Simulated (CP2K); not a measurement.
# CH4FOSi (SMILES [CH2][SiH](O)F): PM6

Aim: the vertical ionisation energy of CH4FOSi at PM6, from 2 runs. 

Program for the calculation: CP2K 2026.2.

## 1. The system as given

CH4FOSi has 8 atoms, charge 0, and is taken as a doublet. As SMILES, `[CH2][SiH](O)F`. The shape is that of a PBE0-D4/def2-TZVP optimisation. This is one conformer, not always the lowest.

Bond lengths: C1–Si2 1.832 Å, Si2–O3 1.633 Å, Si2–F4 1.599 Å, C1–H5 1.086 Å, C1–H6 1.086 Å, Si2–H7 1.476 Å, O3–H8 0.958 Å. Angles: C1–Si2–O3 112.6°, C1–Si2–F4 106.6°, O3–Si2–F4 110.7°, C1–Si2–H7 114.2°, O3–Si2–H7 105.1°, F4–Si2–H7 107.6°, Si2–C1–H5 122.7°, Si2–C1–H6 122.3°, Si2–O3–H8 118.2°, H5–C1–H6 114.9°.

## 2. A single-point energy at PM6

File molecule.xyz:

```xyz
8

C     -1.137900     0.500400     0.212700
Si     0.368300    -0.275300    -0.483200
O      1.355200    -0.875000     0.671700
F      1.114500     0.855100    -1.332300
H     -1.496300     1.474500    -0.105100
H     -1.767700    -0.003400     0.939800
H      0.102300    -1.410300    -1.389200
H      1.553900    -0.323300     1.429800
```

File job.inp:

```
&GLOBAL
    PROJECT job
    RUN_TYPE ENERGY
    PRINT_LEVEL MEDIUM
&END

&FORCE_EVAL
    METHOD Quickstep
    &DFT
        MULTIPLICITY 2
        UKS T
        &QS
            METHOD PM6
            EPS_DEFAULT 1.0E-10
            &SE
                &COULOMB
                    CUTOFF [angstrom] 50
                    RC_RANGE [angstrom] 0
                &END
                &EXCHANGE
                    CUTOFF [angstrom] 50
                    RC_RANGE [angstrom] 0
                &END
            &END
        &END
        # isolated system
        &POISSON
            PERIODIC NONE
            POISSON_SOLVER ANALYTIC
        &END
        # SCF settings
        &SCF
            SCF_GUESS ATOMIC
            EPS_SCF 1.0E-07
            MAX_SCF 150
            &DIAGONALIZATION
                ALGORITHM STANDARD
            &END
            &MIXING
                METHOD DIRECT_P_MIXING
                ALPHA 0.4
            &END
        &END
        &PRINT
            &MOMENTS
                PERIODIC F
                REFERENCE COM
                MAX_MOMENT 1
            &END
            &MO ON
                ENERGIES T
                OCCUPATION_NUMBERS T
                NDIGITS 6
                &EACH
                    QS_SCF 0
                &END
                ADD_LAST NUMERIC
            &END
            &HIRSHFELD OFF
            &END
        &END
    &END
    # atoms, cell and kinds
    &SUBSYS
        # vacuum box
        &CELL
            ABC 15.3 14.9 14.8
            PERIODIC NONE
        &END
        &TOPOLOGY
            COORD_FILE_NAME molecule.xyz
            COORD_FILE_FORMAT XYZ
            &CENTER_COORDINATES
            &END
        &END
    &END
&END
```

On the command line:

```
$ OMP_NUM_THREADS=1 cp2k.psmp -i job.inp > job.out 2>&1
```

The program printed:

```text
CP2K| version string:                                       CP2K version 2026.2
[...]
 GLOBAL| Method name                                                        CP2K
[...]
 GLOBAL| Run type                                                         ENERGY
[...]
                             - Atoms:                                          8
[...]
                             - Spherical basis functions:                     25
[...]
 Number of electrons:                                                         13
[...]
     1 P_Mix/Diag. 0.40E+00    0.0     0.36533176       -32.0793336326 -3.21E+01
[...]
    18 DIIS/Diag.  0.42E-07    0.0     0.00000006       -37.2902468053 -3.77E-13
  *** SCF run converged in    18 steps ***
  Core-core repulsion energy [eV]:                           1357.42450885401536
  Core Hamiltonian energy [eV]:                             -1698.96887371516095
  Two-electron integral energy [eV]:                        -1346.34971012844335
  Electronic energy [eV]:                                   -2372.14372877938285
  Total energy [eV]:                                        -1014.71921992536750
  Atomic reference energy [eV]:                              1008.45250343668397
  Heat of formation [kcal/mol]:                              -144.51392678604583
[...]
 SE_DIPOLE| Moment [Debye]          1.15042961      -0.53808615      -2.06442099
 SE_DIPOLE| Derivative [a.u.]       0.00000000       0.00000000       0.00000000
 ENERGY| Total FORCE_EVAL ( QS ) energy [hartree]            -37.290246805323044
[...]
```

Wall time 0.24 s (1 thread of Arm Neoverse V2, shared host).

## 3. The singlet cation

molecule.xyz is that of step 2.

File qs.inp:

```
&GLOBAL
   PROJECT qs
   RUN_TYPE ENERGY
   PRINT_LEVEL MEDIUM
&END GLOBAL

&FORCE_EVAL
   METHOD QS
   &DFT
      CHARGE 1
      &QS
         METHOD PM6
         EPS_DEFAULT 1.0E-10
         &SE
            &COULOMB
               CUTOFF [angstrom] 50
               RC_RANGE [angstrom] 0
            &END COULOMB
            &EXCHANGE
               CUTOFF [angstrom] 50
               RC_RANGE [angstrom] 0
            &END EXCHANGE
         &END SE
      &END QS
      &POISSON
         PERIODIC NONE
         POISSON_SOLVER ANALYTIC
      &END POISSON
      &SCF
         SCF_GUESS ATOMIC
         EPS_SCF 1.0E-07
         MAX_SCF 150
         &DIAGONALIZATION
            ALGORITHM STANDARD
         &END DIAGONALIZATION
         &MIXING
            METHOD DIRECT_P_MIXING
            ALPHA 0.4
         &END MIXING
      &END SCF
      &PRINT
         &MOMENTS
            PERIODIC F
            REFERENCE COM
            MAX_MOMENT 1
         &END MOMENTS
         &MO ON
            ENERGIES T
            OCCUPATION_NUMBERS T
            NDIGITS 6
            &EACH
               QS_SCF 0
            &END EACH
            ADD_LAST NUMERIC
         &END MO
         &HIRSHFELD OFF
         &END HIRSHFELD
      &END PRINT
   &END DFT
   &SUBSYS
      &CELL
         ABC 15.3 14.9 14.8
         PERIODIC NONE
      &END CELL
      &TOPOLOGY
         COORD_FILE_NAME molecule.xyz
         COORD_FILE_FORMAT XYZ
         &CENTER_COORDINATES
         &END CENTER_COORDINATES
      &END TOPOLOGY
   &END SUBSYS
&END FORCE_EVAL
```

On the command line:

```
$ OMP_NUM_THREADS=1 cp2k.psmp -i qs.inp > qs.out 2>&1
```

The program printed:

```text
CP2K| version string:                                       CP2K version 2026.2
[...]
 GLOBAL| Method name                                                        CP2K
[...]
 GLOBAL| Run type                                                         ENERGY
[...]
                             - Atoms:                                          8
[...]
                             - Spherical basis functions:                     25
[...]
 Number of electrons:                                                         24
[...]
     1 P_Mix/Diag. 0.40E+00    0.0     0.70367662       -31.6552438507 -3.17E+01
[...]
    23 DIIS/Diag.  0.70E-07    0.0     0.00000006       -36.9321315780 -5.68E-14
  *** SCF run converged in    23 steps ***
  Core-core repulsion energy [eV]:                           1357.42450885401536
  Core Hamiltonian energy [eV]:                             -1662.66658333241367
  Two-electron integral energy [eV]:                        -1399.46466906394426
  Electronic energy [eV]:                                   -2362.39891786438602
  Total energy [eV]:                                        -1004.97440901037055
  Atomic reference energy [eV]:                              1008.45250343668397
  Heat of formation [kcal/mol]:                                80.20676923663076
[...]
 SE_DIPOLE| Moment [Debye]          6.91854291      -1.95119529      -3.84499467
 SE_DIPOLE| Derivative [a.u.]       0.00000000       0.00000000       0.00000000
 ENERGY| Total FORCE_EVAL ( QS ) energy [hartree]            -36.932131578020886
[...]
```

Wall time 0.22 s (1 thread of Arm Neoverse V2, shared host).

## 4. Results

At PM6:

```
                                           quantity            value
                      doublet CH4FOSi: total energy     -37.29025 Eh
                     doublet CH4FOSi: dipole moment           2.42 D
doublet CH4FOSi: HOMO energy (highest over α and β)        -10.25 eV
                 doublet CH4FOSi: heat of formation  -144.5 kcal/mol
                       singlet cation: total energy     -36.93213 Eh
                        singlet cation: HOMO energy        -16.85 eV
                  singlet cation: heat of formation    80.2 kcal/mol
 vertical ionisation energy (to the singlet cation)         9.745 eV
```

What this shows: The vertical ionisation energy comes to 9.74 eV (225 kcal/mol). Only the singlet of the ionised species was computed; a triplet could lie lower.
